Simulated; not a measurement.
# Sr2GaSi: the cost of one run

Program: an electronic-structure code. Level of theory: DFT PBEsol, scalar-relativistic, plane waves, PAW. These are calculated values, not measurements.

**1. The starting structure**

Symmetry: Amm2, No. 38, orthorhombic system. Conventional cell: a = 4.231 Å, b = 4.723 Å, c = 11.783 Å, α = 90.00°, β = 90.00°, γ = 90.00°. Sr (site symmetry mm2) is surrounded by 4 Si at 3.29 Å and 3 Ga at 3.34 to 3.53 Å. Around Sr (site symmetry mm2) lie 4 Ga at 3.31 Å and 3 Si at 3.38 to 3.48 Å. Ga (site symmetry mm2) has 2 Si at 2.58 Å as nearest neighbours. Si (site symmetry mm2) is surrounded by 2 Ga at 2.58 Å and 7 Sr at 3.29 to 3.48 Å.

Coordinates:

```xyz
4
Lattice="4.2309 0.0000 0.0000 0.0000 2.3614 5.8914 0.0000 -2.3614 5.8914" Properties=species:S:1:pos:R:3 pbc="T T T"
Sr    2.1154    0.0000    7.5320
Sr    0.0000    0.0000    4.2274
Ga    2.1154    0.0000   11.0571
Si    0.0000    0.0000    0.7493
```

The structure comes from the Materials Project (structure only).

**2. A distortion of lower symmetry**

What differs from the listed cell: strain xx, yy, zz, yz, xz, xy = +0.9, +1.0, +1.3, +0.0, -1.0, +0.3 %; atoms moved by 0.03 Å root mean square, at most 0.04 Å.

Input file input.yaml:

```yaml
crystal:
  lattice:
    - [4.2698776626, 0.0143849548, -0.0423086905]
    - [-0.0508856459, 2.3849212385, 5.9664427822]
    - [-0.0669432527, -2.385510383, 5.9666789235]
  atoms:
    - { symbol: Sr, position: [0.4957053741, 0.6427251003, 0.6319349495] }
    - { symbol: Sr, position: [0.0020184978, 0.3582036641, 0.3621800972] }
    - { symbol: Ga, position: [0.5027913887, 0.9427015393, 0.9373572809] }
    - { symbol: Si, position: [-0.0005152606, 0.056370045, 0.0685280211] }
basis:
  ecutwfc: 420
kpoints:
  mp_grid: { grid: [8, 8, 8] }
hamiltonian:
  xc: pbesol
scf:
  occupations: { method: gaussian, width: 0.1 }
output:
  forces: true
  stress: true
  eigenvalues: true
```

Started as:

```
$ dft run input.yaml --threads 1 --pin off --max-ram 1331MiB --backend cpu --events-out ev --progress --plain --runs-dir out
```

Q: Estimate wall time and peak memory on 1 thread of an x86-64 CPU, shared host.

About 2.5 min, with a peak of 0.81 GiB.
